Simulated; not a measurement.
# LaGaH5: from a guess to a relaxed structure, part 2 of 3

Where does this trial cell of LaGaH5 go when cell and atoms are let free?

DFT PBE, scalar-relativistic, plane waves, PAW.

**3. A loose first relaxation**

Input file input.yaml:

```yaml
crystal:
  lattice:
    - [3.71790071, 0.0, 0.0]
    - [0.0, 3.71790071, 0.0]
    - [0.0, 0.0, 6.01087552]
  atoms:
    - { symbol: La, position: [0.0, 0.0, 0.5] }
    - { symbol: Ga, position: [0.0, 0.0, 0.0] }
    - { symbol: H, position: [0.5, 0.5, 0.0] }
    - { symbol: H, position: [0.0, 0.5, 0.3019] }
    - { symbol: H, position: [0.5, 0.0, 0.3019] }
    - { symbol: H, position: [0.0, 0.5, 0.6981] }
    - { symbol: H, position: [0.5, 0.0, 0.6981] }
basis:
  ecutwfc: 420
kpoints:
  mp_grid: { grid: [6, 6, 4] }
hamiltonian:
  xc: pbe
scf:
  occupations: { method: gaussian, width: 0.1 }
  lower_state_search: "off"
output:
  forces: true
  stress: true
  eigenvalues: true
relax:
  adjacent_minimum: "off"
  f_tol: 0.04
  max_steps: 70
  cell: { stress_tol: 0.4 }
```

The run is started by

```bash
dft run input.yaml --threads 1 --pin off --max-ram 2048MiB --backend cpu --events-out ev --progress --plain --runs-dir out
```

What it wrote:

```text
Warning: RAYON_NUM_THREADS=1 ignored (pool sized by the plan → 1); use --threads N
Engine: dft, x86_64-unknown-linux-gnu
Pseudopotentials: kind: paw
Pseudopotential: La, paw, valence charge 11, recommended cutoff 420 eV (normal), La.paw
Pseudopotential: Ga, paw, valence charge 13, recommended cutoff 420 eV (normal), Ga.paw
Pseudopotential: H, paw, valence charge 1, recommended cutoff 420 eV (normal), H.paw
Functional definition: PBE
  parameter kappa = 0.804
  parameter beta = 0.06672455060314922
  exchange = pbe_x(kappa = kappa, mu = beta*pi^2/3)
  correlation = pbe_c(beta = beta)
Crystal: 7 atoms, lattice volume = 83.087 Å³
Basis set: ecut = 420 eV, 1613 PW (Γ), exchange–correlation on 50×50×90 points (8 copies of the dense FFT grid, shifted against one another)
Bands: 22, of which v1, the nominal top of the filled ones, is band 15 counted from 1 (14 counted from 0)
Symmetry: 16 space group operations
Space group: P4/mmm (ITA 123), of the structure as read, at distance tolerance 4.4e-5 Å
k-points: 30 of 144
Non-local potential: La, projectors of the file, l = 0: 3, l = 1: 2, l = 2: 2, l = 3: 3
Non-local potential: Ga, projectors of the file, l = 0: 2, l = 1: 2, l = 2: 3, l = 3: 1
Non-local potential: H, projectors of the file, l = 0: 2, l = 1: 1
PAW form: soft (Blöchl's): semilocal exchange-correlation on the pseudo side does not see the compensation charge
PAW one-centre angular grid: La, 590 points (default); XC on 64 Gauss nodes
PAW one-centre angular grid: Ga, 590 points (default); XC on 64 Gauss nodes
PAW one-centre angular grid: H, 110 points (default); XC on 64 Gauss nodes
Initial density: superposition of atomic densities (neutral atoms: chi_scale 0, normalization atom), corrected by the library's trained network
Initial wavefunctions: pseudopotential atomic-orbital guess
Functional: x = pbe(κ = 0.804, μ = 0.2195149727645171), c = pbe(β = 0.06672455060314922)
SCF iter   1: F=—  HF=-10109.517971 eV  |F-HF|=—  |Δ(HF+E_count)|=         —  Δρ=5.71e-3  dr2=8.04e-2  ethr=1.77e-3  ⟨swp⟩=5.0  Hψ=2591  notcnv=0
preconditioner: auto → Kerker (q_TF=auto, 2.289 Å⁻¹)  [metal: Δε(μ)=0.087 eV  Ē_g=13.039 eV  σ=0.100 eV  W_gap=0.46  n_scr=16 (ndim 8)  ℏωp=21.2 eV  f_vac=0.000  D(μ)=2.12/eV (n_scr^D=16)]
SCF iter   2: F=—  HF=-10109.510170 eV  |F-HF|=—  |Δ(HF+E_count)|=   7.80e-3  Δρ=3.69e-3  dr2=3.52e-2  ethr=2.77e-4  ⟨swp⟩=1.9  Hψ=980  notcnv=0  defer=70
SCF iter   3: F=—  HF=-10109.508285 eV  |F-HF|=—  |Δ(HF+E_count)|=   1.89e-3  Δρ=1.77e-3  dr2=5.24e-3  ethr=1.21e-4  ⟨swp⟩=2.6  Hψ=1049  notcnv=0  defer=70
SCF iter   4: F=—  HF=-10109.507302 eV  |F-HF|=—  |Δ(HF+E_count)|=   9.83e-4  Δρ=7.92e-4  dr2=1.20e-3  ethr=1.81e-5  ⟨swp⟩=2.0  Hψ=874  notcnv=0  defer=70
SCF iter   5: F=—  HF=-10109.507657 eV  |F-HF|=—  |Δ(HF+E_count)|=   3.55e-4  Δρ=2.75e-4  dr2=1.03e-4  ethr=4.12e-6  ⟨swp⟩=2.1  Hψ=963  notcnv=0  defer=70
SCF iter   6: F=—  HF=-10109.507776 eV  |F-HF|=—  |Δ(HF+E_count)|=   1.19e-4  Δρ=8.31e-5  dr2=8.92e-6  ethr=3.55e-7  ⟨swp⟩=2.0  Hψ=1003  notcnv=0  defer=70
SCF iter   7: F=—  HF=-10109.507843 eV  |F-HF|=—  |Δ(HF+E_count)|=   6.71e-5  Δρ=2.12e-5  dr2=6.13e-7  ethr=3.08e-8  ⟨swp⟩=2.1  Hψ=1047  notcnv=0  defer=74
SCF iter   8: F=-10109.507844 eV  HF=-10109.507844 eV  |F-HF|=1.72e-8  |Δ(HF+E_count)|=   8.38e-7  Δρ=5.63e-6  dr2=3.23e-8  ethr=3.45e-10  ⟨swp⟩=8.9  Hψ=3314  notcnv=0
SCF 1 converged in 8 iterations: F = -10109.507844 eV  dr2 = 3.23e-8
relax step   1: F+E_penalty+E_count = -10109.50784432 eV  Δ(F+E_penalty+E_count) = +0.000e0 eV  max|allowed force component| = 8.606e-1 eV/Å  Δτ_max = 0.0000 Å  P = +6.930 GPa  Ω = 83.087 Å³  (8 SCF iters, dr2 threshold 1.00e-7 eV, accepted)
Crystal: 7 atoms, lattice volume = 90.395 Å³
Basis set: ecut = 420 eV, 1757 PW (Γ), exchange–correlation on 50×50×90 points (8 copies of the dense FFT grid, shifted against one another)
Initial density: handed on by an earlier stage of this run
Initial wavefunctions: those handed on with the density
SCF iter   1: F=—  HF=-10110.206090 eV  |F-HF|=—  |Δ(HF+E_count)|=         —  Δρ=1.93e-2  dr2=1.21e0  ethr=3.10e-3  ⟨swp⟩=8.3  Hψ=3748  notcnv=0
preconditioner: auto → LDOS  [metal: Δε(μ)=0.024 eV  Ē_g=12.933 eV  σ=0.100 eV  W_gap=0.14  n_scr=16 (ndim 8)  ℏωp=20.3 eV  f_vac=0.022  D(μ)=2.59/eV (n_scr^D=16)  β→1.0]
SCF iter   2: F=—  HF=-10109.990960 eV  |F-HF|=—  |Δ(HF+E_count)|=   2.15e-1  Δρ=7.62e-3  dr2=9.60e-2  ethr=3.10e-3  ⟨swp⟩=2.8  Hψ=1221  notcnv=0  defer=57
SCF iter   3: F=—  HF=-10109.986532 eV  |F-HF|=—  |Δ(HF+E_count)|=   4.43e-3  Δρ=5.58e-3  dr2=4.70e-2  ethr=3.31e-4  ⟨swp⟩=2.5  Hψ=1114  notcnv=0  defer=56
SCF iter   4: F=—  HF=-10109.975345 eV  |F-HF|=—  |Δ(HF+E_count)|=   1.12e-2  Δρ=3.38e-3  dr2=2.18e-2  ethr=1.62e-4  ⟨swp⟩=2.0  Hψ=1015  notcnv=0  defer=53
SCF iter   5: F=—  HF=-10109.972277 eV  |F-HF|=—  |Δ(HF+E_count)|=   3.07e-3  Δρ=2.11e-3  dr2=7.00e-3  ethr=7.53e-5  ⟨swp⟩=1.1  Hψ=621  notcnv=0  defer=52
SCF iter   6: F=—  HF=-10109.971082 eV  |F-HF|=—  |Δ(HF+E_count)|=   1.19e-3  Δρ=7.93e-4  dr2=6.99e-4  ethr=2.42e-5  ⟨swp⟩=1.6  Hψ=627  notcnv=0  defer=52
SCF iter   7: F=—  HF=-10109.971054 eV  |F-HF|=—  |Δ(HF+E_count)|=   2.77e-5  Δρ=1.36e-4  dr2=1.51e-5  ethr=2.41e-6  ⟨swp⟩=2.0  Hψ=906  notcnv=0  defer=52
SCF iter   8: F=—  HF=-10109.971054 eV  |F-HF|=—  |Δ(HF+E_count)|=   7.65e-7  Δρ=3.22e-5  dr2=8.28e-7  ethr=5.21e-8  ⟨swp⟩=2.0  Hψ=956  notcnv=0  defer=52
SCF iter   9: F=-10109.971053 eV  HF=-10109.971053 eV  |F-HF|=2.30e-8  |Δ(HF+E_count)|=   1.57e-7  Δρ=3.67e-6  dr2=8.90e-9  ethr=2.41e-9  ⟨swp⟩=10.4  Hψ=3446  notcnv=0
the search or the solves at the SCF's close seem to have found levels that the self-consistency loop had missed (the run counts 3). By its estimate they hold under 1e-12 electrons; where the run keeps them, the occupations were computed again with them
SCF 2 converged in 9 iterations: F = -10109.971053 eV  dr2 = 8.90e-9
relax step   2: F+E_penalty+E_count = -10109.97105342 eV  Δ(F+E_penalty+E_count) = -4.632e-1 eV  max|allowed force component| = 9.075e-2 eV/Å  Δτ_max = 0.1590 Å  P = -0.896 GPa  Ω = 90.395 Å³  energy of the carried Pulay correction = -5.526e-3 eV  (9 SCF iters, dr2 threshold 7.00e-7 eV, accepted)
Crystal: 7 atoms, lattice volume = 88.285 Å³
Basis set: ecut = 420 eV, 1725 PW (Γ), exchange–correlation on 50×50×90 points (8 copies of the dense FFT grid, shifted against one another)
iter 1 solved again at ethr=1.43e-5 eV; its pass at ethr=3.10e-3 eV (dr2=4.15e-3 eV) is discarded
SCF iter   1: F=—  HF=-10109.993527 eV  |F-HF|=—  |Δ(HF+E_count)|=         —  Δρ=2.32e-3  dr2=4.09e-3  ethr=1.43e-5  ⟨swp⟩=1.3  Hψ=4173  notcnv=0
preconditioner: auto → Kerker (q_TF=auto, 2.266 Å⁻¹)  [metal: Δε(μ)=0.060 eV  Ē_g=12.393 eV  σ=0.100 eV  W_gap=0.33  n_scr=16 (ndim 8)  ℏωp=20.5 eV  f_vac=0.004  D(μ)=2.54/eV (n_scr^D=16)]
SCF iter   2: F=—  HF=-10109.993011 eV  |F-HF|=—  |Δ(HF+E_count)|=   5.16e-4  Δρ=1.32e-3  dr2=1.50e-3  ethr=1.41e-5  ⟨swp⟩=1.6  Hψ=845  notcnv=0
SCF iter   3: F=—  HF=-10109.992877 eV  |F-HF|=—  |Δ(HF+E_count)|=   1.34e-4  Δρ=3.48e-4  dr2=1.33e-4  ethr=5.17e-6  ⟨swp⟩=2.0  Hψ=959  notcnv=0
SCF iter   4: F=—  HF=-10109.992843 eV  |F-HF|=—  |Δ(HF+E_count)|=   3.45e-5  Δρ=1.66e-4  dr2=4.51e-5  ethr=4.58e-7  ⟨swp⟩=2.1  Hψ=985  notcnv=0
SCF iter   5: F=—  HF=-10109.992859 eV  |F-HF|=—  |Δ(HF+E_count)|=   1.57e-5  Δρ=5.52e-5  dr2=7.97e-6  ethr=1.56e-7  ⟨swp⟩=2.6  Hψ=1002  notcnv=0
SCF iter   6: F=-10109.992864 eV  HF=-10109.992864 eV  |F-HF|=3.03e-7  |Δ(HF+E_count)|=   5.17e-6  Δρ=1.79e-5  dr2=6.34e-7  ethr=2.41e-9  ⟨swp⟩=4.9  Hψ=3424  notcnv=0
SCF 3 converged in 6 iterations: F = -10109.992864 eV  dr2 = 6.34e-7
relax step   3: F+E_penalty+E_count = -10109.99286411 eV  Δ(F+E_penalty+E_count) = -2.181e-2 eV  max|allowed force component| = 3.473e-2 eV/Å  Δτ_max = 0.0339 Å  P = -0.663 GPa  Ω = 88.285 Å³  energy of the carried Pulay correction = -3.979e-3 eV  (6 SCF iters, dr2 threshold 7.00e-7 eV, accepted)
Crystal: 7 atoms, lattice volume = 85.527 Å³
Basis set: ecut = 420 eV, 1685 PW (Γ), exchange–correlation on 50×50×90 points (8 copies of the dense FFT grid, shifted against one another)
iter 1 solved again at ethr=2.88e-5 eV; its pass at ethr=3.10e-3 eV (dr2=8.37e-3 eV) is discarded
SCF iter   1: F=—  HF=-10110.009181 eV  |F-HF|=—  |Δ(HF+E_count)|=         —  Δρ=3.33e-3  dr2=8.42e-3  ethr=2.88e-5  ⟨swp⟩=1.0  Hψ=4112  notcnv=0
preconditioner: auto → Kerker (q_TF=auto, 2.278 Å⁻¹)  [metal: Δε(μ)=0.014 eV  Ē_g=12.390 eV  σ=0.100 eV  W_gap=0.08  n_scr=16 (ndim 8)  ℏωp=20.9 eV  f_vac=0.004  D(μ)=2.95/eV (n_scr^D=20)]
SCF iter   2: F=—  HF=-10110.007912 eV  |F-HF|=—  |Δ(HF+E_count)|=   1.27e-3  Δρ=1.93e-3  dr2=3.12e-3  ethr=2.88e-5  ⟨swp⟩=1.0  Hψ=661  notcnv=0
SCF iter   3: F=—  HF=-10110.007417 eV  |F-HF|=—  |Δ(HF+E_count)|=   4.94e-4  Δρ=4.77e-4  dr2=2.01e-4  ethr=1.08e-5  ⟨swp⟩=2.0  Hψ=966  notcnv=0
SCF iter   4: F=—  HF=-10110.007265 eV  |F-HF|=—  |Δ(HF+E_count)|=   1.53e-4  Δρ=2.29e-4  dr2=4.73e-5  ethr=6.92e-7  ⟨swp⟩=2.0  Hψ=1056  notcnv=0
SCF iter   5: F=—  HF=-10110.007272 eV  |F-HF|=—  |Δ(HF+E_count)|=   7.05e-6  Δρ=5.65e-5  dr2=6.16e-6  ethr=1.63e-7  ⟨swp⟩=2.5  Hψ=1012  notcnv=0
SCF iter   6: F=—  HF=-10110.007274 eV  |F-HF|=—  |Δ(HF+E_count)|=   1.85e-6  Δρ=2.30e-5  dr2=1.26e-6  ethr=2.12e-8  ⟨swp⟩=2.4  Hψ=955  notcnv=0
SCF iter   7: F=-10110.007274 eV  HF=-10110.007274 eV  |F-HF|=4.40e-8  |Δ(HF+E_count)|=   7.56e-7  Δρ=7.97e-6  dr2=1.70e-7  ethr=2.41e-9  ⟨swp⟩=5.7  Hψ=2978  notcnv=0
SCF 4 converged in 7 iterations: F = -10110.007274 eV  dr2 = 1.70e-7
relax step   4: F+E_penalty+E_count = -10110.00727431 eV  Δ(F+E_penalty+E_count) = -1.441e-2 eV  max|allowed force component| = 2.316e-2 eV/Å  Δτ_max = 0.0428 Å  P = -0.124 GPa  Ω = 85.527 Å³  energy of the carried Pulay correction = -1.898e-3 eV  (7 SCF iters, dr2 threshold 7.00e-7 eV, accepted)
Crystal: 7 atoms, lattice volume = 83.547 Å³
Basis set: ecut = 420 eV, 1629 PW (Γ), exchange–correlation on 50×50×90 points (8 copies of the dense FFT grid, shifted against one another)
iter 1 solved again at ethr=5.01e-5 eV; its pass at ethr=3.10e-3 eV (dr2=1.45e-2 eV) is discarded
SCF iter   1: F=—  HF=-10110.018301 eV  |F-HF|=—  |Δ(HF+E_count)|=         —  Δρ=3.86e-3  dr2=1.46e-2  ethr=5.01e-5  ⟨swp⟩=1.1  Hψ=3970  notcnv=0
preconditioner: auto → Kerker (q_TF=auto, 2.287 Å⁻¹)  [metal: Δε(μ)=0.022 eV  Ē_g=12.401 eV  σ=0.100 eV  W_gap=0.12  n_scr=16 (ndim 8)  ℏωp=21.1 eV  f_vac=0.004  D(μ)=3.11/eV (n_scr^D=20)]
SCF iter   2: F=—  HF=-10110.016470 eV  |F-HF|=—  |Δ(HF+E_count)|=   1.83e-3  Δρ=2.30e-3  dr2=5.69e-3  ethr=5.01e-5  ⟨swp⟩=1.0  Hψ=661  notcnv=0
SCF iter   3: F=—  HF=-10110.015388 eV  |F-HF|=—  |Δ(HF+E_count)|=   1.08e-3  Δρ=3.20e-4  dr2=8.73e-5  ethr=1.96e-5  ⟨swp⟩=2.1  Hψ=802  notcnv=0
SCF iter   4: F=—  HF=-10110.015334 eV  |F-HF|=—  |Δ(HF+E_count)|=   5.43e-5  Δρ=2.40e-4  dr2=3.69e-5  ethr=3.01e-7  ⟨swp⟩=2.0  Hψ=1039  notcnv=0
SCF iter   5: F=—  HF=-10110.015335 eV  |F-HF|=—  |Δ(HF+E_count)|=   1.70e-6  Δρ=6.05e-5  dr2=4.80e-6  ethr=1.27e-7  ⟨swp⟩=2.5  Hψ=1032  notcnv=0
SCF iter   6: F=-10110.015336 eV  HF=-10110.015336 eV  |F-HF|=1.30e-7  |Δ(HF+E_count)|=   5.15e-7  Δρ=1.69e-5  dr2=6.68e-7  ethr=2.41e-9  ⟨swp⟩=6.4  Hψ=3155  notcnv=0
the search or the solves at the SCF's close seem to have found levels that the self-consistency loop had missed (the run counts 1). By its estimate they hold under 1e-12 electrons; where the run keeps them, the occupations were computed again with them
SCF 5 converged in 6 iterations: F = -10110.015336 eV  dr2 = 6.68e-7
relax step   5: F+E_penalty+E_count = -10110.01533614 eV  Δ(F+E_penalty+E_count) = -8.062e-3 eV  max|allowed force component| = 2.282e-2 eV/Å  Δτ_max = 0.0457 Å  P = +0.219 GPa  Ω = 83.547 Å³  energy of the carried Pulay correction = -3.618e-4 eV  (6 SCF iters, dr2 threshold 7.00e-7 eV, accepted)
Initial wavefunctions: pseudopotential atomic-orbital guess (no wavefunctions were taken with the density)
iter 1 solved again at ethr=2.93e-8 eV; its pass at ethr=3.10e-3 eV (dr2=8.49e-6 eV) is discarded
SCF iter   1: F=—  HF=-10110.015358 eV  |F-HF|=—  |Δ(HF+E_count)|=         —  Δρ=1.61e-4  dr2=1.32e-6  ethr=2.93e-8  ⟨swp⟩=3.5  Hψ=4537  notcnv=0
preconditioner: auto → Kerker (q_TF=auto, 2.287 Å⁻¹)  [metal: Δε(μ)=0.027 eV  Ē_g=12.411 eV  σ=0.100 eV  W_gap=0.15  n_scr=16 (ndim 8)  ℏωp=21.1 eV  f_vac=0.003  D(μ)=3.11/eV (n_scr^D=20)]
SCF iter   2: F=—  HF=-10110.015584 eV  |F-HF|=—  |Δ(HF+E_count)|=   2.26e-4  Δρ=8.20e-5  dr2=5.66e-7  ethr=4.56e-9  ⟨swp⟩=1.7  Hψ=776  notcnv=0
SCF iter   3: F=—  HF=-10110.015649 eV  |F-HF|=—  |Δ(HF+E_count)|=   6.48e-5  Δρ=1.01e-5  dr2=1.16e-7  ethr=1.95e-9  ⟨swp⟩=2.1  Hψ=823  notcnv=0
SCF iter   4: F=—  HF=-10110.015649 eV  |F-HF|=—  |Δ(HF+E_count)|=   1.48e-7  Δρ=7.86e-6  dr2=3.66e-8  ethr=4.01e-10  ⟨swp⟩=2.0  Hψ=952  notcnv=0
SCF iter   5: F=-10110.015650 eV  HF=-10110.015650 eV  |F-HF|=4.33e-9  |Δ(HF+E_count)|=   4.55e-7  Δρ=1.39e-6  dr2=7.30e-10  ethr=1.54e-11  ⟨swp⟩=3.8  Hψ=2691  notcnv=0
SCF 6 converged in 5 iterations: F = -10110.015650 eV  dr2 = 7.30e-10
relax step   6: F+E_penalty+E_count = -10110.01564985 eV  Δ(F+E_penalty+E_count) = -3.137e-4 eV  max|allowed force component| = 2.251e-2 eV/Å  Δτ_max = 0.0000 Å  P = +0.210 GPa  Ω = 83.547 Å³  stress off target by 2.21e-1 GPa  SCF on the basis re-selected at this cell (its energy is not comparable with the rows above)  (5 SCF iters)
basis re-selected at this cell: Δ(F+E_penalty+E_count) = -3.137e-4 eV, ΔP = -0.009 GPa vs the last step (what re-selecting the basis moved, of the pressure what is left beyond the Pulay correction that the steps carried, after the strain that the cell walked since its last selection, with what the two solves' SCF thresholds leave and, on support functions, any second-order correction that the steps lacked; it is no measure of the basis error at this ecutwfc). This SCF's stress stands 2.21e-1 GPa from its target on what of the cell is left free (relax.cell.stress_tol is 4.00e-1 GPa) and its largest allowed force component is 2.25e-2 eV/Å (relax.f_tol is 4.00e-2 eV/Å): within both
SCF converged after 5 iterations
Free energy (F): -10110.015650 eV
Harris-Foulkes:  -10110.015650 eV  (|F-HF|=4.33e-9)
Internal energy: -10110.000075 eV  (E = F + TS)
E sigma→0 (E₀):  -10110.007862 eV
Entropy (-TS):   -0.015575 eV (-2.225 meV/atom)
Fermi energy:    6.080677 eV
--- Per-component energies (eV) ---
  E_band       = -157.843220
  E_kinetic    = 369.755847
  E_local      = -2668.506347  (includes V_loc(G=0)·N_el)
  E_nonlocal   = 524.699098
  E_hartree    = 1174.203231
  E_xc         = -251.289956
  E_vxc        = -260.542037  (∫ρ·V_xc dr)
  E_paw        = -7404.112100  (= ΣΔE_a)
  E_vpaw       = -471.650110  (= ΣTr[D̂ρ^β])
  E_aug_tail   = -0.005825  (compensation charges beyond the density's cutoff)
  E_ewald      = -1854.744024
  E_smearing   = -0.015575  (= −TS)
  E_closure    = 0.000000  (closes the sum)
  Σ components = -10110.015650   (vs F -10110.015650, Δ=0.00e0)
--- Forces (eV/Å), atoms counted from 1 ---
  atom   1  La     0.00000000     0.00000000     0.00000000
  atom   2  Ga    -0.00000000     0.00000000     0.00000000
  atom   3  H      0.00000000     0.00000000     0.00000000
  atom   4  H      0.00000000     0.00000000    -0.02250788
  atom   5  H      0.00000000     0.00000000    -0.02250788
  atom   6  H      0.00000000     0.00000000     0.02250788
  atom   7  H      0.00000000     0.00000000     0.02250788
  max |Σ_I F_I| component: 3.47e-18 eV/Å
--- Stress (GPa, compression-positive) ---
        0.221318       0.000000       0.000000
        0.000000       0.221318       0.000000
        0.000000       0.000000       0.187300
  P = ⅓ Tr σ = 0.2100 GPa (2.100 kbar)
--- Band table (eV; the first three rows and the last of 30) ---
  k-point 0: bands = ["-25.8393", "-9.8871", "-9.1804", "-9.1804", "-8.3593", "-8.2954", "-8.2954", "-8.2917", "-8.2419", "-1.9269", "2.9452", "3.4820", "4.0668", "5.6466", "6.7790", "8.4271", "8.8243", "8.8243", "8.9520", "8.9520", "9.1584", "9.6960"]
  k-point 1: bands = ["-25.8390", "-9.9471", "-9.1845", "-9.1845", "-8.3092", "-8.2916", "-8.2899", "-8.2899", "-8.2419", "-1.5793", "1.8227", "3.5423", "5.0081", "5.4895", "6.9914", "7.7406", "8.7388", "8.7388", "8.9344", "8.9344", "9.1581", "9.2315"]
  k-point 2: bands = ["-25.8387", "-10.0030", "-9.1885", "-9.1885", "-8.2916", "-8.2845", "-8.2845", "-8.2634", "-8.2419", "-1.0573", "0.8906", "3.6109", "5.3307", "5.9524", "6.5403", "7.4084", "8.5819", "8.5819", "8.9205", "8.9205", "9.1000", "9.1000"]
  k-point 29: bands = ["-25.6755", "-10.0329", "-10.0329", "-9.6450", "-8.3037", "-8.3037", "-8.2745", "-8.2297", "-8.2085", "2.0526", "2.0526", "2.8795", "4.5984", "4.9526", "4.9526", "5.8993", "6.2841", "8.8397", "8.8397", "8.8541", "9.2014", "9.2276"]
--- Relaxed structure (5 steps of the walk, 5 accepted, 1 SCFs on fresh bases) ---
  F+E_penalty+E_count = -10110.01564985 eV   max|allowed force component| = 2.251e-2 eV/Å   (the final SCF, on the basis selected at the relaxed cell)
  cell:  # Å, volume = 83.5466 Å³
    - [3.7019059949371442, -6.563777154910924e-34, 0.0]
    - [-6.563777154910924e-34, 3.7019059949371442, 0.0]
    - [0.0, 0.0, 6.096465757007691]
  atoms:
    - { symbol: La, position: [3.9487113885792697e-35, 2.8907111190184995e-36, 0.49999999999999994] }
    - { symbol: Ga, position: [-4.792799035332671e-35, -1.9656835609325793e-36, -1.6491284080044176e-19] }
    - { symbol: H, position: [0.49999999999999994, 0.49999999999999994, -1.6491284080044176e-19] }
    - { symbol: H, position: [1.3586342259386958e-35, 0.49999999999999994, 0.2550928835762604] }
    - { symbol: H, position: [0.49999999999999994, 3.4977604540124116e-36, 0.2550928835762604] }
    - { symbol: H, position: [1.399104181604955e-35, 0.49999999999999994, 0.7449071164237395] }
    - { symbol: H, position: [0.49999999999999994, -3.4688533428220187e-37, 0.7449071164237395] }
```

It took 31 s on 1 thread of Intel Xeon Platinum 8259CL at 2.50GHz (Skylake/Cascade Lake), shared host; peak memory 0.45 GiB.

Relaxation path:

```
step  E - E(step 1) (eV/cell)  largest force component (eV/Å)  pressure (GPa)  volume (Å³)
   1                   0.0000                          0.8606            6.93        83.09
   2                  -0.4632                          0.0907           -0.90        90.39
   3                  -0.4850                          0.0347           -0.66        88.29
   4                  -0.4994                          0.0232           -0.12        85.53
   5                  -0.5075                          0.0228            0.22        83.55
   6                  -0.5078                          0.0225            0.21        83.55
```

Step 1 is the start. Step 6 repeats the geometry before it on a plane-wave basis chosen anew for that cell, so its energy need not be comparable with the rows above.

|  | before | after | change |
| --- | --- | --- | --- |
| a (Å) | 3.718 | 3.702 | -0.4 % |
| b (Å) | 3.718 | 3.702 | -0.4 % |
| c (Å) | 6.011 | 6.096 | +1.4 % |
| volume (Å³/atom) | 11.87 | 11.94 | +0.6 % |
| shortest distance (Å) | 2.208 | 2.378 | +7.7 % |
| space group (0.01 Å) | P4/mmm | P4/mmm | same |

Forces and stress were held to the start's 16 operations: a distortion of lower symmetry was not tested.

(Part 2 of 3 ends here.)
